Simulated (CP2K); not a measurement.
**PM6 run of MoCl2O2 (molybdenum dichloride dioxide)**

What is the vertical singlet–triplet gap of MoCl2O2 (molybdenum dichloride dioxide) at PM6? 

The results are computed with CP2K 2026.2.

4 further runs of the same task are left out: 4 set aside as unsound or not needed.

**1. The molecule**

MoCl2O2: 5 atoms, total charge 0, spin state singlet. As SMILES, `O=[Mo](=O)(Cl)Cl`. The coordinates come from a PBE0-D4/def2-TZVP relaxation.

Bond lengths: O1–Mo2 1.663 Å, Mo2–O3 1.663 Å, Mo2–Cl4 2.242 Å, Mo2–Cl5 2.242 Å. Angles: O1–Mo2–O3 106.8°, O1–Mo2–Cl4 109.6°, O1–Mo2–Cl5 109.6°, O3–Mo2–Cl4 109.6°, O3–Mo2–Cl5 109.6°, Cl4–Mo2–Cl5 111.7°.

**2. The energy at PM6**

Input file molecule.xyz:

```xyz
5

O      0.160790    -0.193810     1.710330
Mo     0.067390    -0.061640     0.055230
O      1.227030    -1.074450    -0.573270
Cl    -1.960190    -0.720580    -0.637400
Cl     0.504990     2.050480    -0.554890
```

Input file gas.inp:

```
&GLOBAL
 PROJECT gas
 RUN_TYPE ENERGY
 PRINT_LEVEL MEDIUM
&END GLOBAL
&FORCE_EVAL
 METHOD QS
 &DFT
  &QS
   METHOD PM6
   EPS_DEFAULT 1.0E-10
   &SE
    &COULOMB
     CUTOFF [angstrom] 50
     RC_RANGE [angstrom] 0
    &END COULOMB
    &EXCHANGE
     CUTOFF [angstrom] 50
     RC_RANGE [angstrom] 0
    &END EXCHANGE
   &END SE
  &END QS
  &POISSON
   PERIODIC NONE
   POISSON_SOLVER ANALYTIC
  &END POISSON
  &SCF
   SCF_GUESS ATOMIC
   EPS_SCF 1.0E-06
   MAX_SCF 100
   &DIAGONALIZATION
    ALGORITHM STANDARD
   &END DIAGONALIZATION
   &MIXING
    METHOD DIRECT_P_MIXING
    ALPHA 0.4
   &END MIXING
  &END SCF
  &PRINT
   &MOMENTS
    PERIODIC F
    REFERENCE COM
    MAX_MOMENT 1
   &END MOMENTS
   &MO ON
    ENERGIES T
    OCCUPATION_NUMBERS T
    NDIGITS 6
    &EACH
     QS_SCF 0
    &END EACH
    ADD_LAST NUMERIC
   &END MO
   &HIRSHFELD OFF
   &END HIRSHFELD
  &END PRINT
 &END DFT
 &SUBSYS
  &CELL
   ABC 11.2 11.1 10.3
   PERIODIC NONE
  &END CELL
  &TOPOLOGY
   COORD_FILE_NAME molecule.xyz
   COORD_FILE_FORMAT XYZ
   &CENTER_COORDINATES
   &END CENTER_COORDINATES
  &END TOPOLOGY
 &END SUBSYS
&END FORCE_EVAL
```

Launch:

```
$ OMP_NUM_THREADS=1 cp2k.psmp -i gas.inp -o gas.out
```

Standard output:

```text
CP2K| version string:                                       CP2K version 2026.2
[...]
 GLOBAL| Method name                                                        CP2K
[...]
 GLOBAL| Run type                                                         ENERGY
[...]
                             - Atoms:                                          5
[...]
                             - Spherical basis functions:                     35
[...]
 Number of electrons:                                                         32
[...]
     1 P_Mix/Diag. 0.40E+00    0.0     1.90214301       -43.0168267973 -4.30E+01
[...]
    18 DIIS/Diag.  0.31E-06    0.0     0.00000085       -47.3443610694 -8.01E-12
  *** SCF run converged in    18 steps ***
  Core-core repulsion energy [eV]:                           2003.10306004834365
  Core Hamiltonian energy [eV]:                             -2118.58633864356534
  Two-electron integral energy [eV]:                        -2345.64460781374692
  Electronic energy [eV]:                                   -3291.40864255043925
  Total energy [eV]:                                        -1288.30558250209538
  Atomic reference energy [eV]:                              1282.71620962967131
  Heat of formation [kcal/mol]:                              -128.89401068710188
[...]
 SE_DIPOLE| Moment [Debye]          1.29772552      -1.18613227       1.06333956
 SE_DIPOLE| Derivative [a.u.]       0.00000000       0.00000000       0.00000000
 ENERGY| Total FORCE_EVAL ( QS ) energy [hartree]            -47.344361069372503
[...]
```

Run time: 0.28 s. Hardware: 1 thread of Arm Neoverse V1, shared host.

**3. The triplet, same level**

molecule.xyz is that of step 2.

Input file job.inp:

```
&GLOBAL
    PROJECT_NAME job
    RUN_TYPE ENERGY
    PRINT_LEVEL MEDIUM
&END GLOBAL

&FORCE_EVAL
    METHOD Quickstep
    &DFT
        MULTIPLICITY 3
        LSD T
        &QS
            METHOD PM6
            EPS_DEFAULT 1.0E-10
            &SE
                &COULOMB
                    CUTOFF [angstrom] 50
                    RC_RANGE [angstrom] 0
                &END COULOMB
                &EXCHANGE
                    CUTOFF [angstrom] 50
                    RC_RANGE [angstrom] 0
                &END EXCHANGE
            &END SE
        &END QS
        &POISSON
            PERIODIC NONE
            POISSON_SOLVER ANALYTIC
        &END POISSON
        &SCF
            SCF_GUESS ATOMIC
            EPS_SCF 1.0E-06
            MAX_SCF 100
            &DIAGONALIZATION
                ALGORITHM STANDARD
            &END DIAGONALIZATION
            &MIXING
                METHOD DIRECT_P_MIXING
                ALPHA 0.4
            &END MIXING
        &END SCF
        &PRINT
            &MOMENTS
                PERIODIC F
                REFERENCE COM
                MAX_MOMENT 1
            &END MOMENTS
            &MO ON
                ENERGIES T
                OCCUPATION_NUMBERS T
                NDIGITS 6
                &EACH
                    QS_SCF 0
                &END EACH
                ADD_LAST NUMERIC
            &END MO
            &HIRSHFELD OFF
            &END HIRSHFELD
        &END PRINT
    &END DFT
    &SUBSYS
        &CELL
            ABC 11.2 11.1 10.3
            PERIODIC NONE
        &END CELL
        &TOPOLOGY
            COORD_FILE_NAME molecule.xyz
            COORD_FILE_FORMAT XYZ
            &CENTER_COORDINATES
            &END CENTER_COORDINATES
        &END TOPOLOGY
    &END SUBSYS
&END FORCE_EVAL
```

Launch:

```
$ OMP_NUM_THREADS=1 cp2k.psmp -i job.inp > job.out 2>&1
```

Standard output:

```text
CP2K| version string:                                       CP2K version 2026.2
[...]
 GLOBAL| Method name                                                        CP2K
[...]
 GLOBAL| Run type                                                         ENERGY
[...]
                             - Atoms:                                          5
[...]
                             - Spherical basis functions:                     35
[...]
 Number of electrons:                                                         17
[...]
     1 P_Mix/Diag. 0.40E+00    0.0     0.95107151       -43.0168267973 -4.30E+01
[...]
    40 DIIS/Diag.  0.45E-06    0.0     0.00000078       -47.2213165685 -5.89E-12
  *** SCF run converged in    40 steps ***
  Core-core repulsion energy [eV]:                           2003.10306004834365
  Core Hamiltonian energy [eV]:                             -2117.19097282064013
  Two-electron integral energy [eV]:                        -2341.73891717224751
  Electronic energy [eV]:                                   -3288.06043140676456
  Total energy [eV]:                                        -1284.95737135842046
  Atomic reference energy [eV]:                              1282.71620962967131
  Heat of formation [kcal/mol]:                               -51.68242133963138
[...]
 SE_DIPOLE| Moment [Debye]          2.06919708      -1.88982846       1.69489811
 SE_DIPOLE| Derivative [a.u.]       0.00000000       0.00000000       0.00000000
 ENERGY| Total FORCE_EVAL ( QS ) energy [hartree]            -47.221316568536942
[...]
```

Wall time 0.36 s (1 thread of Arm Neoverse V1, shared host).

**4. Summary of results**

At PM6:

```
                                        quantity            value
                           singlet: total energy     -47.34436 Eh
                          singlet: dipole moment           2.05 D
                            singlet: HOMO energy        -11.53 eV
                      singlet: heat of formation  -128.9 kcal/mol
                           triplet: total energy     -47.22132 Eh
                          triplet: dipole moment           3.28 D
     triplet: HOMO energy (highest over α and β)         -9.06 eV
                      triplet: heat of formation   -51.7 kcal/mol
vertical energy of the triplet above the singlet         3.348 eV
```

What this shows: At this shape the triplet lies 3.35 eV (323 kJ/mol) above the singlet.
